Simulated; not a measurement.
# Mn3As: one candidate structure, part 2 of 2

Where does Mn3As go from the start given, ReO3 type (Pm-3m, No. 221)?

DFT PBE, scalar-relativistic, plane waves, PAW. The steps go on from the part before.

## (4) Relaxing cell and atoms

The input, input.yaml:

```yaml
crystal:
  lattice:
    - [4.7675149933, 0.0, 0.0]
    - [0.0, 4.7675149933, 0.0]
    - [0.0, 0.0, 4.7675149933]
  atoms:
    - { symbol: Mn, position: [0.5, 0.0, 0.0], spin: 4.05 }
    - { symbol: Mn, position: [0.0, 0.5, 0.0], spin: 4.05 }
    - { symbol: Mn, position: [0.0, 0.0, 0.5], spin: 4.05 }
    - { symbol: As, position: [0.0, 0.0, 0.0] }
basis:
  ecutwfc: 420
kpoints:
  mp_grid: { grid: [10, 10, 10] }
hamiltonian:
  xc: pbe
scf:
  occupations: { method: gaussian, width: 0.1 }
output:
  forces: true
  stress: true
  eigenvalues: true
  populations: true
  write_density: true
  write_potential: true
  elf: true
  volumetric_format: npy
magnetization:
  spin_polarized: true
relax:
  adjacent_minimum: "off"
  f_tol: 0.01
  max_steps: 80
  cell: { stress_tol: 0.05 }
```

On the command line:

```console
dft run input.yaml --threads 1 --pin off --max-ram 2560MiB --backend cpu --events-out ev --progress --plain --runs-dir out
```

The program printed, shortened:

```text
Warning: RAYON_NUM_THREADS=1 ignored (pool sized by the plan → 1); use --threads N
[...]
Pseudopotentials: kind: paw
Pseudopotential: Mn, paw, valence charge 15, recommended cutoff 420 eV (normal), Mn.paw
Pseudopotential: As, paw, valence charge 15, recommended cutoff 420 eV (normal), As.paw
Functional definition: PBE
[...]
Crystal: 4 atoms, lattice volume = 108.362 Å³
Basis set: ecut = 420 eV, 2103 PW (Γ), exchange–correlation on 64×64×64 points (8 copies of the dense FFT grid, shifted against one another)
Bands: 44, of which v1, the nominal top of the filled ones, is band 30 counted from 1 (29 counted from 0)
Symmetry: 48 space group operations
Space group: Pm-3m (ITA 221), of the structure as read, at distance tolerance 4.8e-5 Å
Magnetic group: BNS 221.92 (UNI 1594), of the structure as read, at distance tolerance 4.8e-5 Å
k-points: 56 of 1000
[...]
Starting moments: Σ|m| = 12.15 μB on 3 of 4 sites
[...]
--- Relaxed structure (2 steps of the walk, 2 accepted, 1 SCFs on fresh bases) ---
  F+E_penalty+E_count = -16548.38042004 eV   max|allowed force component| = 1.169e-29 eV/Å   (the final SCF, on the basis selected at the relaxed cell)
  cell:  # Å, volume = 108.1886 Å³
    - [4.7649733664034315, 0.0, 2.0061770254033705e-35]
    - [0.0, 4.7649733664034315, 4.012354050806742e-36]
    - [2.0061770254033705e-35, 4.012354050806742e-36, 4.7649733664034315]
  atoms:
    - { symbol: Mn, position: [0.5, -3.2104599666371175e-41, 1.4126023853201709e-40] }
    - { symbol: Mn, position: [-5.136735946619385e-41, 0.5, 1.4126023853201709e-40] }
    - { symbol: Mn, position: [-5.136735946627915e-41, -8.539823511255127e-40, 0.5] }
    - { symbol: As, position: [6.677756730605201e-40, -6.420919933274244e-42, -1.6694391826513003e-40] }
--- Löwdin populations: 4 sites ---
  site symbol       q [e]    m [muB]
     0     Mn     14.4411     4.0763
     1     Mn     14.4411     4.0763
     2     Mn     14.4411     4.0763
     3     As     16.0047     0.0160
  spilling = 0.011200 (of n_electrons = 60.000000)
```

Run time: 2.6 min. Hardware: 1 thread of Intel Xeon Platinum 8259CL at 2.50GHz (Skylake/Cascade Lake), shared host; peak memory 0.72 GiB.

The steps of the relaxation:

```
step  energy from step 1 (eV/cell)  largest force component (eV/Å)  pressure (GPa)  volume (Å³)
   1                        0.0000                          0.0000           -0.11       108.36
   2                       -0.0001                          0.0000           -0.03       108.19
   3                       -0.0001                          0.0000           -0.03       108.19
```

Step 1 is the start. Step 3 repeats the geometry before it on a plane-wave basis chosen anew for that cell, so its energy need not be comparable with the rows above.

|  | before | after | change |
| --- | --- | --- | --- |
| a (Å) | 4.768 | 4.765 | -0.1 % |
| b (Å) | 4.768 | 4.765 | -0.1 % |
| c (Å) | 4.768 | 4.765 | -0.1 % |
| volume (Å³/atom) | 27.09 | 27.05 | -0.2 % |
| shortest distance (Å) | 2.384 | 2.382 | -0.1 % |
| space group (0.01 Å) | Pm-3m | Pm-3m | same |

The run keeps the 48 symmetry operations of the start, so it could not have lowered the symmetry.

Per atom:

```tsv
atom	moment in the atom's sphere (μB)	Löwdin electrons
Mn1	3.66	14.44
Mn2	3.66	14.44
Mn3	3.66	14.44
As4	-0.05	16.00
```

The Löwdin counts miss 0.67 of the 60 electrons, which the atomic orbitals do not span, so they are no charges.

Density in a lattice plane of the grid's cell (edges 4.76 and 4.76 Å, at 1.000 of the third edge), which holds Mn and As.

Values in e/Å³, 12 rows by 12 columns:
```
11.18  4.08  0.72  0.38  0.65  4.99 11.70  4.99  0.65  0.38  0.72  4.08
 1.05  0.72  0.40  0.24  0.24  0.58  1.03  0.58  0.24  0.24  0.40  0.72
 0.47  0.38  0.24  0.15  0.11  0.12  0.14  0.12  0.11  0.15  0.24  0.38
 1.11  0.65  0.24  0.11  0.07  0.06  0.06  0.06  0.07  0.11  0.24  0.65
11.74  4.99  0.58  0.12  0.06  0.04  0.04  0.04  0.06  0.12  0.58  4.99
28.66 11.70  1.03  0.14  0.06  0.04  0.03  0.04  0.06  0.14  1.03 11.70
11.74  4.99  0.58  0.12  0.06  0.04  0.04  0.04  0.06  0.12  0.58  4.99
 1.11  0.65  0.24  0.11  0.07  0.06  0.06  0.06  0.07  0.11  0.24  0.65
 0.47  0.38  0.24  0.15  0.11  0.12  0.14  0.12  0.11  0.15  0.24  0.38
 1.05  0.72  0.40  0.24  0.24  0.58  1.03  0.58  0.24  0.24  0.40  0.72
11.18  4.08  0.72  0.38  0.65  4.99 11.70  4.99  0.65  0.38  0.72  4.08
33.94 11.18  1.05  0.47  1.11 11.74 28.66 11.74  1.11  0.47  1.05 11.18
```
Columns run along the first of these edges and rows up along the second, over one cell in 12 and 12 even steps from the bottom left corner. Atoms in the plane (fractional): Mn at (0.50, 0.00), Mn at (1.00, 0.50), As at (0.00, 1.00).

ELF in the same plane.

Values, 12 rows by 12 columns:
```
0.22 0.42 0.64 0.45 0.19 0.59 0.75 0.59 0.19 0.45 0.64 0.42
0.64 0.64 0.65 0.45 0.15 0.23 0.32 0.23 0.15 0.45 0.65 0.64
0.43 0.45 0.45 0.36 0.21 0.15 0.14 0.15 0.21 0.36 0.45 0.45
0.24 0.19 0.15 0.21 0.21 0.19 0.18 0.19 0.21 0.21 0.15 0.19
0.75 0.59 0.23 0.15 0.19 0.19 0.19 0.19 0.19 0.15 0.23 0.59
0.91 0.75 0.32 0.14 0.18 0.19 0.18 0.19 0.18 0.14 0.32 0.75
0.75 0.59 0.23 0.15 0.19 0.19 0.19 0.19 0.19 0.15 0.23 0.59
0.24 0.19 0.15 0.21 0.21 0.19 0.18 0.19 0.21 0.21 0.15 0.19
0.43 0.45 0.45 0.36 0.21 0.15 0.14 0.15 0.21 0.36 0.45 0.45
0.64 0.64 0.65 0.45 0.15 0.23 0.32 0.23 0.15 0.45 0.65 0.64
0.22 0.42 0.64 0.45 0.19 0.59 0.75 0.59 0.19 0.45 0.64 0.42
0.27 0.22 0.64 0.43 0.24 0.75 0.91 0.75 0.24 0.43 0.64 0.22
```
Columns run along the first of these edges and rows up along the second, over one cell in 12 and 12 even steps from the bottom left corner. Atoms in the plane (fractional): Mn at (0.50, 0.00), Mn at (1.00, 0.50), As at (0.00, 1.00).

Both are smooth fields of the valence electrons: close to the nuclei they are not physical.

Spin density (up less down) in a lattice plane of the grid's cell (edges 4.76 and 4.76 Å, at 1.000 of the third edge), which holds Mn and As.

Ten even steps from ' ' (-0.02 e/Å³) to '@' (7.86 e/Å³):
```
                    ::++##++::                  
                    ..::--::..                  
                                                
                                                
                                                
                                                
                                                
::::..                                      ..::
**++::..                                  ..::++
@@##==..                                  ..==##
**++::..                                  ..::++
::::..                                      ..::
                                                
                                                
                                                
                                                
                                                
                    ..::--::..                  
                    ::++##++::                  
                  ..--##@@##--..                
```
Columns run along the first of these edges and rows up along the second, over one cell in 24 and 20 even steps from the bottom left corner. Atoms in the plane (fractional): Mn at (0.50, 0.00), Mn at (1.00, 0.50), As at (0.00, 1.00).

Outside the cores ELF peaks at 0.65 in the shell around As, 1.0 Å from As; 0.65 beside As, off the lines to its neighbours, 1.1 Å from As.

## (5) Variant: xc_grid 1, chi_scale 0.0

The input, input.yaml:

```yaml
crystal:
  lattice:
    - [4.7649733664, 0.0, 0.0]
    - [0.0, 4.7649733664, 0.0]
    - [0.0, 0.0, 4.7649733664]
  atoms:
    - { symbol: Mn, position: [0.5, 0.0, 0.0], spin: 4.05 }
    - { symbol: Mn, position: [0.0, 0.5, 0.0], spin: 4.05 }
    - { symbol: Mn, position: [0.0, 0.0, 0.5], spin: 4.05 }
    - { symbol: As, position: [0.0, 0.0, 0.0] }
basis:
  ecutwfc: 420
  xc_grid: 1
kpoints:
  mp_grid: { grid: [10, 10, 10] }
hamiltonian:
  xc: pbe
scf:
  occupations: { method: gaussian, width: 0.1 }
  initial_density: { chi_scale: 0.0 }
output:
  forces: true
  eigenvalues: true
  stress: true
magnetization:
  spin_polarized: true
```

On the command line:

```console
dft run input.yaml --threads 1 --pin off --max-ram 2560MiB --backend cpu --events-out ev --progress --plain --runs-dir out
```

The program printed, shortened:

```text
Warning: RAYON_NUM_THREADS=1 ignored (pool sized by the plan → 1); use --threads N
[...]
[... 4 set-up lines as earlier in the session ...]
[...]
Crystal: 4 atoms, lattice volume = 108.189 Å³
Basis set: ecut = 420 eV, 2103 PW (Γ)
Bands: 44, of which v1, the nominal top of the filled ones, is band 30 counted from 1 (29 counted from 0)
[... 2 set-up lines as earlier in the session ...]
Magnetic group: BNS 221.92 (UNI 1594), of the structure as read, at distance tolerance 4.8e-5 Å
k-points: 56 of 1000
[...]
Starting moments: Σ|m| = 12.15 μB on 3 of 4 sites
[...]
Absolute magnetization: 12.3800 μB (∫|ρ↑−ρ↓|, with the PAW one-centre terms)
Spin contamination: 0.2589 ħ² per cell (⟨S²⟩ above its minimum at these occupations)
Per-site moments (μB) at R_I (Å): [(3.66223590851248, 0.9827757568200001), (3.6622359085124803, 0.9827757568200001), (3.662235908512483, 0.9827757568200001), (-0.04758092302732742, 0.9827757568200001)]
Free energy (F): -16548.380429 eV
[...]
E sigma→0 (E₀):  -16548.363688 eV
Entropy (-TS):   -0.033482 eV (-8.370 meV/atom)
Fermi energy:    6.895914 eV
[...]
--- Forces (eV/Å), atoms counted from 1 ---
  atom   1  Mn    -0.00000000    -0.00000000     0.00000000
  atom   2  Mn     0.00000000     0.00000000    -0.00000000
  atom   3  Mn     0.00000000     0.00000000     0.00000000
  atom   4  As    -0.00000000     0.00000000     0.00000000
[...]
--- Stress (GPa, compression-positive) ---
       -0.026213      -0.000000       0.000000
        0.000000      -0.026213       0.000000
        0.000000       0.000000      -0.026213
  P = ⅓ Tr σ = -0.0262 GPa (-0.262 kbar)
--- Band table (eV; the first three rows and the last of 112) ---
[...]
```

Run time: 42 s. Hardware: 1 thread of Intel Xeon Platinum 8259CL at 2.50GHz (Skylake/Cascade Lake), shared host; peak memory 0.71 GiB.

```tsv
run	ending	energy change	pressure (GPa)	gap (eV)	abs. moment (μB)	force (eV/Å)	cycles	time
step 4	converged	0	0.0	0.00	12.38	0.00	-	2.6 min
variant	converged	0.0 meV/atom	0.0	0.00	12.38	0.00	13	42 s
```

Changing the numerical grids and start leaves the energy as it was (0.0 meV/atom).

## (6) Results

What follows sums up all 2 parts. Changes of volume or cell count from the first structure of part 1.

Formation energies count from the elements, computed with the same settings in runs not shown here.

```
                          quantity                                                                      value
                              cell  a = 4.765 Å, b = 4.765 Å, c = 4.765 Å, α = 90.00°, β = 90.00°, γ = 90.00°
                       space group                                                            Pm-3m (No. 221)
                            volume                                                              27.05 Å³/atom
                   gap on the mesh                                                               none (metal)
formation energy from the elements                                                             +1.088 eV/atom
                    largest moment                                                                    3.66 μB
```

What this shows: The space group stayed Pm-3m, and from the first guess the volume went from 16.97 to 27.05 Å³/atom. The formation energy of +1.09 eV/atom is positive, so the elements lie lower than this structure; another structure of the compound can lie lower.
